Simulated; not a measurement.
**ZnGeO3: a trial structure relaxed**

The task: take a trial cell of ZnGeO3 to zero force and stress.

Computed with an electronic-structure code (DFT PBE, scalar-relativistic, plane waves, PAW, unless a step's input says otherwise).

**1. Starting point**

It takes space group P6/mmm (No. 191, hexagonal). The conventional cell has a = 3.514 Å, b = 3.514 Å, c = 6.592 Å, α = 90.00°, β = 90.00°, γ = 120.00°. Around Zn (site symmetry 6/mmm) lie 2 Ge at 3.30 Å and 6 Zn at 3.51 Å and 12 O at 3.73 Å. Ge (site symmetry 6/mmm) is surrounded by 6 O at 1.76 Å. O (site symmetry mmm) is surrounded by 4 O at 1.76 Å and 2 Ge at 1.76 Å.

Coordinates:

```xyz
5
Lattice="3.5138 0.0000 0.0000 -1.7569 3.0430 0.0000 0.0000 0.0000 6.5916" Properties=species:S:1:pos:R:3 pbc="T T T"
Zn    0.0000    0.0000    3.2958
Ge    0.0000    0.0000    0.0000
O     1.7569    0.0000    0.0000
O    -0.8785    1.5215    0.0000
O     0.8785    1.5215    0.0000
```

The cell is invented: random cell by space group and Wyckoff sites (P6/mmm, No. 191). Lengths come from tabulated atomic sizes and are only a guess.

**2. A first look at the guess**

File input.yaml:

```yaml
crystal:
  lattice:
    - [3.51380898, 0.0, 0.0]
    - [-1.75690449, 3.04304784, 0.0]
    - [0.0, 0.0, 6.59155861]
  atoms:
    - { symbol: Zn, position: [0.0, 0.0, 0.5] }
    - { symbol: Ge, position: [0.0, 0.0, 0.0] }
    - { symbol: O, position: [0.5, 0.0, 0.0] }
    - { symbol: O, position: [0.0, 0.5, 0.0] }
    - { symbol: O, position: [0.5, 0.5, 0.0] }
basis:
  ecutwfc: 420
kpoints:
  mp_grid: { grid: [6, 6, 4] }
hamiltonian:
  xc: pbe
scf:
  occupations: { method: gaussian, width: 0.1 }
  lower_state_search: "off"
output:
  forces: true
  stress: true
  eigenvalues: true
```

On the command line:

```bash
$ dft run input.yaml --threads 1 --pin off --max-ram 2560MiB --backend cpu --events-out ev --progress --plain --runs-dir out
```

Standard output, cut to the lines that bear on the results:

```text
Warning: RAYON_NUM_THREADS=1 ignored (pool sized by the plan → 1); use --threads N
[...]
Pseudopotentials: kind: paw
Pseudopotential: Zn, paw, valence charge 12, recommended cutoff 420 eV (normal), Zn.paw
Pseudopotential: Ge, paw, valence charge 14, recommended cutoff 420 eV (normal), Ge.paw
Pseudopotential: O, paw, valence charge 6, recommended cutoff 420 eV (normal), O.paw
Functional definition: PBE
[...]
Crystal: 5 atoms, lattice volume = 70.481 Å³
Basis set: ecut = 420 eV, 1361 PW (Γ), exchange–correlation on 48×48×90 points (8 copies of the dense FFT grid, shifted against one another)
Bands: 27, of which v1, the nominal top of the filled ones, is band 22 counted from 1 (21 counted from 0)
Symmetry: 24 space group operations
[...]
SCF converged after 8 iterations
Free energy (F): -9299.131434 eV
[...]
E sigma→0 (E₀):  -9299.129222 eV
Entropy (-TS):   -0.004425 eV (-0.885 meV/atom)
Fermi energy:    7.638737 eV
[...]
--- Forces (eV/Å), atoms counted from 1 ---
  atom   1  Zn     0.00000000    -0.00000000     0.00000000
  atom   2  Ge     0.00000000     0.00000000     0.00000000
  atom   3  O     -0.00000000     0.00000000     0.00000000
  atom   4  O     -0.00000000    -0.00000000     0.00000000
  atom   5  O     -0.00000000     0.00000000     0.00000000
[...]
--- Stress (GPa, compression-positive) ---
      106.609345       0.000000       0.000000
        0.000000     106.609345       0.000000
        0.000000       0.000000      -1.833792
  P = ⅓ Tr σ = 70.4616 GPa (704.616 kbar)
--- Band table (eV; the first three rows and the last of 21) ---
[... band rows left out ...]
[...]
```

It took 2.3 s on 1 thread of Arm Neoverse V2, shared host; peak memory 0.34 GiB.

Read-out: pressure 70.5 GPa, largest force 0.00 eV/Å, gap on this mesh none (metal). A guess like this is first relaxed loosely on the coarse mesh.

**3. Rough relaxation on the coarse mesh**

input.yaml, as its differences from that of step 2:

```diff
@@ -24 +24,6 @@
   eigenvalues: true
+relax:
+  adjacent_minimum: "off"
+  f_tol: 0.04
+  max_steps: 70
+  cell: { stress_tol: 0.4 }
```

On the command line:

```bash
$ dft run input.yaml --threads 1 --pin off --max-ram 2560MiB --backend cpu --events-out ev --progress --plain --runs-dir out
```

Standard output:

```text
Warning: RAYON_NUM_THREADS=1 ignored (pool sized by the plan → 1); use --threads N
Engine: dft, aarch64-unknown-linux-gnu
Pseudopotentials: kind: paw
Pseudopotential: Zn, paw, valence charge 12, recommended cutoff 420 eV (normal), Zn.paw
Pseudopotential: Ge, paw, valence charge 14, recommended cutoff 420 eV (normal), Ge.paw
Pseudopotential: O, paw, valence charge 6, recommended cutoff 420 eV (normal), O.paw
Functional definition: PBE
  parameter kappa = 0.804
  parameter beta = 0.06672455060314922
  exchange = pbe_x(kappa = kappa, mu = beta*pi^2/3)
  correlation = pbe_c(beta = beta)
Crystal: 5 atoms, lattice volume = 70.481 Å³
Basis set: ecut = 420 eV, 1361 PW (Γ), exchange–correlation on 48×48×90 points (8 copies of the dense FFT grid, shifted against one another)
Bands: 27, of which v1, the nominal top of the filled ones, is band 22 counted from 1 (21 counted from 0)
Symmetry: 24 space group operations
Space group: P6/mmm (ITA 191), of the structure as read, at distance tolerance 4.1e-5 Å
k-points: 21 of 144
Non-local potential: Zn, projectors of the file, l = 0: 2, l = 1: 2, l = 2: 3, l = 3: 1
Non-local potential: Ge, projectors of the file, l = 0: 2, l = 1: 2, l = 2: 3, l = 3: 1
Non-local potential: O, projectors of the file, l = 0: 2, l = 1: 2, l = 2: 1
PAW form: soft (Blöchl's): semilocal exchange-correlation on the pseudo side does not see the compensation charge
PAW one-centre angular grid: Zn, 590 points (default); XC on 64 Gauss nodes
PAW one-centre angular grid: Ge, 590 points (default); XC on 64 Gauss nodes
PAW one-centre angular grid: O, 110 points (default); XC on 64 Gauss nodes
Initial density: superposition of atomic densities (neutral atoms: chi_scale 0, normalization atom), corrected by the library's trained network
Initial wavefunctions: pseudopotential atomic-orbital guess
Functional: x = pbe(κ = 0.804, μ = 0.2195149727645171), c = pbe(β = 0.06672455060314922)
SCF iter   1: F=—  HF=-9299.162251 eV  |F-HF|=—  |Δ(HF+E_count)|=         —  Δρ=1.79e-2  dr2=1.57e-1  ethr=1.77e-3  ⟨swp⟩=5.6  Hψ=2535  notcnv=0
preconditioner: auto → LDOS  [metal: Δε(μ)=0.072 eV  Ē_g=15.653 eV  σ=0.100 eV  W_gap=0.37  n_scr=22 (ndim 8)  ℏωp=29.3 eV  f_vac=0.122  D(μ)=1.25/eV (n_scr^D=2)  β→1.0]
SCF iter   2: F=—  HF=-9299.133928 eV  |F-HF|=—  |Δ(HF+E_count)|=   2.83e-2  Δρ=3.51e-3  dr2=7.60e-3  ethr=3.56e-4  ⟨swp⟩=3.0  Hψ=1195  notcnv=0  defer=13
SCF iter   3: F=—  HF=-9299.135621 eV  |F-HF|=—  |Δ(HF+E_count)|=   1.69e-3  Δρ=4.03e-3  dr2=7.76e-3  ethr=1.73e-5  ⟨swp⟩=2.0  Hψ=1054  notcnv=0  defer=13
SCF iter   4: F=—  HF=-9299.131550 eV  |F-HF|=—  |Δ(HF+E_count)|=   4.07e-3  Δρ=7.73e-4  dr2=2.38e-4  ethr=1.73e-5  ⟨swp⟩=2.0  Hψ=941  notcnv=0  defer=12
SCF iter   5: F=—  HF=-9299.131489 eV  |F-HF|=—  |Δ(HF+E_count)|=   6.02e-5  Δρ=2.85e-4  dr2=4.90e-5  ethr=5.41e-7  ⟨swp⟩=2.0  Hψ=1000  notcnv=0  defer=12
SCF iter   6: F=—  HF=-9299.131432 eV  |F-HF|=—  |Δ(HF+E_count)|=   5.77e-5  Δρ=5.12e-5  dr2=2.17e-6  ethr=1.11e-7  ⟨swp⟩=2.0  Hψ=993  notcnv=0  defer=12
SCF iter   7: F=—  HF=-9299.131434 eV  |F-HF|=—  |Δ(HF+E_count)|=   2.48e-6  Δρ=1.53e-5  dr2=1.58e-7  ethr=4.92e-9  ⟨swp⟩=2.0  Hψ=995  notcnv=0  defer=12
SCF iter   8: F=-9299.131434 eV  HF=-9299.131434 eV  |F-HF|=8.80e-9  |Δ(HF+E_count)|=   1.54e-7  Δρ=4.49e-6  dr2=1.25e-8  ethr=2.27e-10  ⟨swp⟩=7.3  Hψ=2283  notcnv=0
SCF 1 converged in 8 iterations: F = -9299.131434 eV  dr2 = 1.25e-8
relax step   1: F+E_penalty+E_count = -9299.13143422 eV  Δ(F+E_penalty+E_count) = +0.000e0 eV  max|allowed force component| = 8.421e-30 eV/Å  Δτ_max = 0.0000 Å  P = +70.462 GPa  Ω = 70.481 Å³  (8 SCF iters, dr2 threshold 1.00e-7 eV, accepted)
Crystal: 5 atoms, lattice volume = 77.297 Å³
Basis set: ecut = 420 eV, 1533 PW (Γ), exchange–correlation on 48×48×90 points (8 copies of the dense FFT grid, shifted against one another)
Initial density: handed on by an earlier stage of this run
Initial wavefunctions: those handed on with the density
iter 1 solved again at ethr=8.05e-4 eV; its pass at ethr=3.10e-3 eV (dr2=3.54e-1 eV) is discarded
SCF iter   1: F=—  HF=-9302.878508 eV  |F-HF|=—  |Δ(HF+E_count)|=         —  Δρ=2.14e-2  dr2=3.51e-1  ethr=8.05e-4  ⟨swp⟩=1.0  Hψ=3112  notcnv=0
preconditioner: auto → Resta (q_TF=auto, 2.484 Å⁻¹)  ε∞=4.5  [insulator: Δε(μ)=0.389 eV  Ē_g=14.884 eV  σ=0.100 eV  W_gap=0.99  n_scr=22 (ndim 8)  ℏωp=28.0 eV  f_vac=0.144  D(μ)=0.02/eV (n_scr^D=0)  ε∞_Penn≈4.5]
SCF iter   2: F=—  HF=-9302.786311 eV  |F-HF|=—  |Δ(HF+E_count)|=   9.22e-2  Δρ=7.59e-3  dr2=1.21e-1  ethr=7.98e-4  ⟨swp⟩=2.4  Hψ=977  notcnv=0
SCF iter   3: F=—  HF=-9302.750740 eV  |F-HF|=—  |Δ(HF+E_count)|=   3.56e-2  Δρ=4.22e-3  dr2=2.62e-2  ethr=2.75e-4  ⟨swp⟩=2.0  Hψ=851  notcnv=0  defer=11
SCF iter   4: F=—  HF=-9302.743255 eV  |F-HF|=—  |Δ(HF+E_count)|=   7.49e-3  Δρ=2.37e-3  dr2=3.52e-3  ethr=5.95e-5  ⟨swp⟩=2.0  Hψ=891  notcnv=0  defer=11
SCF iter   5: F=—  HF=-9302.741822 eV  |F-HF|=—  |Δ(HF+E_count)|=   1.43e-3  Δρ=1.01e-3  dr2=6.22e-4  ethr=8.00e-6  ⟨swp⟩=2.0  Hψ=940  notcnv=0  defer=14
SCF iter   6: F=—  HF=-9302.742069 eV  |F-HF|=—  |Δ(HF+E_count)|=   2.47e-4  Δρ=2.91e-4  dr2=5.87e-5  ethr=1.41e-6  ⟨swp⟩=2.0  Hψ=988  notcnv=0  defer=14
SCF iter   7: F=—  HF=-9302.741956 eV  |F-HF|=—  |Δ(HF+E_count)|=   1.13e-4  Δρ=1.51e-4  dr2=9.83e-6  ethr=1.33e-7  ⟨swp⟩=2.0  Hψ=999  notcnv=0  defer=14
SCF iter   8: F=—  HF=-9302.741965 eV  |F-HF|=—  |Δ(HF+E_count)|=   8.78e-6  Δρ=2.83e-5  dr2=6.84e-7  ethr=2.23e-8  ⟨swp⟩=2.0  Hψ=782  notcnv=0  defer=14
SCF iter   9: F=-9302.741966 eV  HF=-9302.741966 eV  |F-HF|=3.46e-8  |Δ(HF+E_count)|=   4.38e-7  Δρ=7.28e-6  dr2=4.87e-8  ethr=1.14e-9  ⟨swp⟩=9.0  Hψ=2594  notcnv=0
SCF 2 converged in 9 iterations: F = -9302.741966 eV  dr2 = 4.87e-8
relax step   2: F+E_penalty+E_count = -9302.74196559 eV  Δ(F+E_penalty+E_count) = -3.611e0 eV  max|allowed force component| = 3.379e-30 eV/Å  Δτ_max = 0.0000 Å  P = +40.417 GPa  Ω = 77.297 Å³  energy of the carried Pulay correction = -1.626e-2 eV  (9 SCF iters, dr2 threshold 5.00e-7 eV, accepted)
Crystal: 5 atoms, lattice volume = 84.273 Å³
Basis set: ecut = 420 eV, 1641 PW (Γ), exchange–correlation on 48×48×90 points (8 copies of the dense FFT grid, shifted against one another)
iter 1 solved again at ethr=4.47e-4 eV; its pass at ethr=3.10e-3 eV (dr2=1.96e-1 eV) is discarded
SCF iter   1: F=—  HF=-9304.835935 eV  |F-HF|=—  |Δ(HF+E_count)|=         —  Δρ=1.83e-2  dr2=1.95e-1  ethr=4.47e-4  ⟨swp⟩=1.0  Hψ=3196  notcnv=0
preconditioner: auto → Resta (q_TF=auto, 2.448 Å⁻¹)  ε∞=4.5  [insulator: Δε(μ)=0.374 eV  Ē_g=14.254 eV  σ=0.100 eV  W_gap=0.99  n_scr=22 (ndim 8)  ℏωp=26.8 eV  f_vac=0.183  D(μ)=0.02/eV (n_scr^D=0)  ε∞_Penn≈4.5]
SCF iter   2: F=—  HF=-9304.781501 eV  |F-HF|=—  |Δ(HF+E_count)|=   5.44e-2  Δρ=5.31e-3  dr2=4.40e-2  ethr=4.43e-4  ⟨swp⟩=2.0  Hψ=971  notcnv=0
SCF iter   3: F=—  HF=-9304.771061 eV  |F-HF|=—  |Δ(HF+E_count)|=   1.04e-2  Δρ=2.70e-3  dr2=1.53e-2  ethr=1.00e-4  ⟨swp⟩=1.2  Hψ=661  notcnv=0  defer=1
SCF iter   4: F=—  HF=-9304.767946 eV  |F-HF|=—  |Δ(HF+E_count)|=   3.12e-3  Δρ=2.28e-3  dr2=2.90e-3  ethr=3.47e-5  ⟨swp⟩=2.1  Hψ=940  notcnv=0  defer=1
SCF iter   5: F=—  HF=-9304.766168 eV  |F-HF|=—  |Δ(HF+E_count)|=   1.78e-3  Δρ=6.47e-4  dr2=3.43e-4  ethr=6.60e-6  ⟨swp⟩=2.9  Hψ=1189  notcnv=0  defer=6
SCF iter   6: F=—  HF=-9304.766003 eV  |F-HF|=—  |Δ(HF+E_count)|=   1.64e-4  Δρ=2.26e-4  dr2=4.09e-5  ethr=7.80e-7  ⟨swp⟩=2.0  Hψ=983  notcnv=0  defer=6
SCF iter   7: F=—  HF=-9304.766013 eV  |F-HF|=—  |Δ(HF+E_count)|=   9.19e-6  Δρ=1.13e-4  dr2=5.77e-6  ethr=9.29e-8  ⟨swp⟩=2.0  Hψ=998  notcnv=0  defer=6
SCF iter   8: F=—  HF=-9304.766016 eV  |F-HF|=—  |Δ(HF+E_count)|=   3.18e-6  Δρ=3.00e-5  dr2=8.27e-7  ethr=1.31e-8  ⟨swp⟩=2.0  Hψ=993  notcnv=0  defer=6
SCF iter   9: F=-9304.766016 eV  HF=-9304.766016 eV  |F-HF|=2.74e-8  |Δ(HF+E_count)|=   3.03e-7  Δρ=6.46e-6  dr2=4.83e-8  ethr=1.14e-9  ⟨swp⟩=9.2  Hψ=2653  notcnv=0
SCF 3 converged in 9 iterations: F = -9304.766016 eV  dr2 = 4.83e-8
relax step   3: F+E_penalty+E_count = -9304.76601618 eV  Δ(F+E_penalty+E_count) = -2.024e0 eV  max|allowed force component| = 2.643e-30 eV/Å  Δτ_max = 0.0000 Å  P = +18.699 GPa  Ω = 84.273 Å³  energy of the carried Pulay correction = -3.102e-2 eV  (9 SCF iters, dr2 threshold 5.00e-7 eV, accepted)
[... from here on, the SCF cycles and remarks between the steps are left out ...]
relax step   4: F+E_penalty+E_count = -9305.62803474 eV  Δ(F+E_penalty+E_count) = -8.620e-1 eV  max|allowed force component| = 1.676e-30 eV/Å  Δτ_max = 0.0000 Å  P = +3.167 GPa  Ω = 90.461 Å³  energy of the carried Pulay correction = -4.156e-2 eV  (9 SCF iters, dr2 threshold 5.00e-7 eV, accepted)
relax step   5: F+E_penalty+E_count = -9305.80344634 eV  Δ(F+E_penalty+E_count) = -1.754e-1 eV  max|allowed force component| = 3.527e-30 eV/Å  Δτ_max = 0.0000 Å  P = -0.460 GPa  Ω = 88.567 Å³  energy of the carried Pulay correction = -3.361e-2 eV  (8 SCF iters, dr2 threshold 5.00e-7 eV, accepted)
relax step   6: F+E_penalty+E_count = -9305.91455488 eV  Δ(F+E_penalty+E_count) = -1.111e-1 eV  max|allowed force component| = 4.091e-29 eV/Å  Δτ_max = 0.0000 Å  P = -0.988 GPa  Ω = 84.776 Å³  energy of the carried Pulay correction = -2.184e-2 eV  (8 SCF iters, dr2 threshold 5.00e-7 eV, accepted)
relax step   7: F+E_penalty+E_count = -9305.99785944 eV  Δ(F+E_penalty+E_count) = -8.330e-2 eV  max|allowed force component| = 1.420e-28 eV/Å  Δτ_max = 0.0000 Å  P = -0.482 GPa  Ω = 80.523 Å³  energy of the carried Pulay correction = -8.759e-3 eV  (8 SCF iters, dr2 threshold 5.00e-7 eV, accepted)
relax step   8: F+E_penalty+E_count = -9306.02134490 eV  Δ(F+E_penalty+E_count) = -2.349e-2 eV  max|allowed force component| = 3.261e-30 eV/Å  Δτ_max = 0.0000 Å  P = -0.188 GPa  Ω = 78.464 Å³  energy of the carried Pulay correction = -2.202e-3 eV  (6 SCF iters, dr2 threshold 5.00e-7 eV, accepted)
relax step   9: F+E_penalty+E_count = -9306.02651298 eV  Δ(F+E_penalty+E_count) = -5.168e-3 eV  max|allowed force component| = 1.094e-29 eV/Å  Δτ_max = 0.0000 Å  P = +0.021 GPa  Ω = 77.500 Å³  energy of the carried Pulay correction = +9.072e-4 eV  (5 SCF iters, dr2 threshold 5.00e-7 eV, accepted)
relax step  10: F+E_penalty+E_count = -9306.37262764 eV  Δ(F+E_penalty+E_count) = -3.461e-1 eV  max|allowed force component| = 6.179e-30 eV/Å  Δτ_max = 0.0000 Å  P = +5.145 GPa  Ω = 77.500 Å³  stress off target by 7.54e0 GPa  SCF on the basis re-selected at this cell (its energy is not comparable with the rows above)  (8 SCF iters)
relax step  11: F+E_penalty+E_count = -9306.44946702 eV  Δ(F+E_penalty+E_count) = -7.684e-2 eV  max|allowed force component| = 6.764e-30 eV/Å  Δτ_max = 0.0000 Å  P = +1.232 GPa  Ω = 79.472 Å³  energy of the carried Pulay correction = -5.132e-3 eV  (6 SCF iters, dr2 threshold 5.00e-7 eV, accepted)
relax step  12: F+E_penalty+E_count = -9306.44962677 eV  Δ(F+E_penalty+E_count) = -1.598e-4 eV  max|allowed force component| = 3.793e-29 eV/Å  Δτ_max = 0.0000 Å  P = -0.138 GPa  Ω = 80.690 Å³  energy of the carried Pulay correction = -9.752e-3 eV  (6 SCF iters, dr2 threshold 5.00e-7 eV, accepted)
iter 1 solved again at ethr=2.41e-7 eV; its pass at ethr=3.10e-3 eV (dr2=1.06e-4 eV) is discarded
SCF iter   1: F=—  HF=-9306.447429 eV  |F-HF|=—  |Δ(HF+E_count)|=         —  Δρ=8.50e-4  dr2=3.99e-5  ethr=2.41e-7  ⟨swp⟩=2.4  Hψ=3703  notcnv=0
preconditioner: auto → LDOS  [metal: Δε(μ)=0.033 eV  Ē_g=13.740 eV  σ=0.100 eV  W_gap=0.18  n_scr=22 (ndim 8)  ℏωp=27.4 eV  f_vac=0.194  D(μ)=1.36/eV (n_scr^D=8)  β→1.0]
SCF iter   2: F=—  HF=-9306.460936 eV  |F-HF|=—  |Δ(HF+E_count)|=   1.35e-2  Δρ=2.40e-4  dr2=4.22e-5  ethr=9.07e-8  ⟨swp⟩=2.2  Hψ=930  notcnv=0
SCF iter   3: F=—  HF=-9306.460864 eV  |F-HF|=—  |Δ(HF+E_count)|=   7.22e-5  Δρ=6.66e-5  dr2=1.99e-6  ethr=9.07e-8  ⟨swp⟩=2.1  Hψ=791  notcnv=0
SCF iter   4: F=—  HF=-9306.460929 eV  |F-HF|=—  |Δ(HF+E_count)|=   6.52e-5  Δρ=5.57e-5  dr2=1.51e-6  ethr=4.53e-9  ⟨swp⟩=2.0  Hψ=852  notcnv=0
SCF iter   5: F=—  HF=-9306.460928 eV  |F-HF|=—  |Δ(HF+E_count)|=   4.71e-7  Δρ=1.62e-5  dr2=1.19e-7  ethr=3.44e-9  ⟨swp⟩=2.0  Hψ=830  notcnv=0
SCF iter   6: F=-9306.460928 eV  HF=-9306.460928 eV  |F-HF|=3.08e-9  |Δ(HF+E_count)|=   5.48e-8  Δρ=2.49e-6  dr2=2.81e-9  ethr=7.27e-12  ⟨swp⟩=3.6  Hψ=2316  notcnv=0
SCF 13 converged in 6 iterations: F = -9306.460928 eV  dr2 = 2.81e-9
relax step  13: F+E_penalty+E_count = -9306.46092826 eV  Δ(F+E_penalty+E_count) = -1.130e-2 eV  max|allowed force component| = 3.021e-29 eV/Å  Δτ_max = 0.0000 Å  P = -0.104 GPa  Ω = 80.690 Å³  stress off target by 1.64e-1 GPa  SCF on the basis re-selected at this cell (its energy is not comparable with the rows above)  (6 SCF iters)
basis re-selected at this cell: Δ(F+E_penalty+E_count) = -1.130e-2 eV, ΔP = +0.033 GPa vs the last step (what re-selecting the basis moved, of the pressure what is left beyond the Pulay correction that the steps carried, after the strain that the cell walked since its last selection, with what the two solves' SCF thresholds leave and, on support functions, any second-order correction that the steps lacked; it is no measure of the basis error at this ecutwfc). This SCF's stress stands 1.64e-1 GPa from its target on what of the cell is left free (relax.cell.stress_tol is 4.00e-1 GPa) and its largest allowed force component is 3.02e-29 eV/Å (relax.f_tol is 4.00e-2 eV/Å): within both
SCF converged after 6 iterations
Free energy (F): -9306.460928 eV
Harris-Foulkes:  -9306.460928 eV  (|F-HF|=3.08e-9)
Internal energy: -9306.454105 eV  (E = F + TS)
E sigma→0 (E₀):  -9306.457516 eV
Entropy (-TS):   -0.006824 eV (-1.365 meV/atom)
Fermi energy:    4.596352 eV
--- Per-component energies (eV) ---
  E_band       = -279.297710
  E_kinetic    = 751.828280
  E_local      = -6157.624192  (includes V_loc(G=0)·N_el)
  E_nonlocal   = 1176.372331
  E_hartree    = 2575.147401
  E_xc         = -428.033626
  E_vxc        = -390.617844  (∫ρ·V_xc dr)
  E_paw        = -4316.480446  (= ΣΔE_a)
  E_vpaw       = -809.553753  (= ΣTr[D̂ρ^β])
  E_aug_tail   = 0.006503  (compensation charges beyond the density's cutoff)
  E_ewald      = -2907.670354
  E_smearing   = -0.006824  (= −TS)
  E_closure    = -0.000000  (closes the sum)
  Σ components = -9306.460928   (vs F -9306.460928, Δ=0.00e0)
--- Forces (eV/Å), atoms counted from 1 ---
  atom   1  Zn    -0.00000000     0.00000000     0.00000000
  atom   2  Ge    -0.00000000    -0.00000000     0.00000000
  atom   3  O     -0.00000000    -0.00000000     0.00000000
  atom   4  O      0.00000000    -0.00000000     0.00000000
  atom   5  O     -0.00000000     0.00000000     0.00000000
  max |Σ_I F_I| component: 1.72e-29 eV/Å
--- Stress (GPa, compression-positive) ---
       -0.074475       0.000000      -0.000000
        0.000000      -0.074475      -0.000000
       -0.000000      -0.000000      -0.163808
  P = ⅓ Tr σ = -0.1043 GPa (-1.043 kbar)
--- Band table (eV; the first three rows and the last of 21) ---
  k-point 0: bands = ["-20.2564", "-20.1826", "-20.1826", "-20.1650", "-20.1650", "-15.4591", "-11.4935", "-11.4935", "-2.4405", "-2.2126", "-2.2126", "-1.8942", "-1.8399", "-1.8399", "-1.8033", "-1.8033", "-0.6309", "-0.3841", "3.4653", "3.4653", "3.8432", "4.4852", "5.9499", "6.0349", "6.0349", "11.0303", "11.0303"]
  k-point 1: bands = ["-20.2556", "-20.1826", "-20.1826", "-20.1649", "-20.1649", "-15.4556", "-11.4931", "-11.4931", "-2.3497", "-2.3061", "-2.3061", "-1.8926", "-1.8055", "-1.8055", "-1.7313", "-1.7313", "-0.8698", "-0.4109", "3.4567", "3.4567", "3.4572", "4.4850", "6.0361", "6.0361", "7.3345", "10.8087", "10.8087"]
  k-point 2: bands = ["-20.2547", "-20.1826", "-20.1826", "-20.1649", "-20.1649", "-15.4521", "-11.4927", "-11.4927", "-2.3729", "-2.3729", "-2.2440", "-1.8914", "-1.8077", "-1.8077", "-1.6493", "-1.6493", "-1.0384", "-0.5302", "3.2700", "3.4485", "3.4485", "4.4845", "6.0377", "6.0377", "9.8776", "10.4636", "10.6056"]
  k-point 20: bands = ["-20.2249", "-20.1667", "-20.1667", "-20.1647", "-20.1647", "-13.7780", "-13.7780", "-12.0936", "-4.1660", "-2.1334", "-1.8615", "-1.8615", "-1.7929", "-1.7929", "0.3708", "0.3708", "1.1001", "1.6674", "1.6674", "2.8369", "2.8369", "4.0911", "5.0244", "5.2366", "8.4713", "8.4713", "10.9092"]
--- Relaxed structure (11 steps of the walk, 11 accepted, 2 SCFs on fresh bases) ---
  F+E_penalty+E_count = -9306.46092826 eV   max|allowed force component| = 3.021e-29 eV/Å   (the final SCF, on the basis selected at the relaxed cell)
  cell:  # Å, volume = 80.6898 Å³
    - [4.243969214951166, 0.0, 0.0]
    - [-2.121984607475583, 3.6753851530268102, 0.0]
    - [0.0, 0.0, 5.173013848238435]
  atoms:
    - { symbol: Zn, position: [1.2727199372539222e-34, 1.48925285937228e-34, 0.49999999999999994] }
    - { symbol: Ge, position: [-1.7304398720031368e-35, -1.5293985343584106e-34, 0.0] }
    - { symbol: O, position: [0.49999999999999994, 1.4252834856693173e-34, 0.0] }
    - { symbol: O, position: [2.7755575615628914e-17, 0.5, 0.0] }
    - { symbol: O, position: [0.5, 0.5, 0.0] }
```

It took 35 s on 1 thread of Arm Neoverse V2, shared host; peak memory 0.37 GiB.

Relaxation path:

| step | E - E(step 1) (eV/cell) | largest force component (eV/Å) | pressure (GPa) | volume (Å³) |
| --- | --- | --- | --- | --- |
| 1 | 0.0000 | 0.0000 | 70.46 | 70.48 |
| 2 | -3.6105 | 0.0000 | 40.42 | 77.30 |
| 3 | -5.6346 | 0.0000 | 18.70 | 84.27 |
| 4 | -6.4966 | 0.0000 | 3.17 | 90.46 |
| 5 | -6.6720 | 0.0000 | -0.46 | 88.57 |
| 6 | -6.7831 | 0.0000 | -0.99 | 84.78 |
| 7 | -6.8664 | 0.0000 | -0.48 | 80.52 |
| 8 | -6.8899 | 0.0000 | -0.19 | 78.46 |
| 9 | -6.8951 | 0.0000 | 0.02 | 77.50 |
| 10 | -7.2412 | 0.0000 | 5.15 | 77.50 |
| 11 | -7.3180 | 0.0000 | 1.23 | 79.47 |
| 12 | -7.3182 | 0.0000 | -0.14 | 80.69 |
| 13 | -7.3295 | 0.0000 | -0.10 | 80.69 |

Step 1 is the start. Steps 10, 13 each repeat the geometry before them on a plane-wave basis chosen anew, so the energy can jump there without any move.

|  | before | after | change |
| --- | --- | --- | --- |
| a (Å) | 3.514 | 4.244 | +20.8 % |
| b (Å) | 3.514 | 4.244 | +20.8 % |
| c (Å) | 6.592 | 5.173 | -21.5 % |
| volume (Å³/atom) | 14.10 | 16.14 | +14.5 % |
| shortest distance (Å) | 1.757 | 2.122 | +20.8 % |
| space group (0.01 Å) | P6/mmm | P6/mmm | same |

The run keeps the 24 symmetry operations of the start, so it could not have lowered the symmetry.

(Part 1 of 2 ends here.)
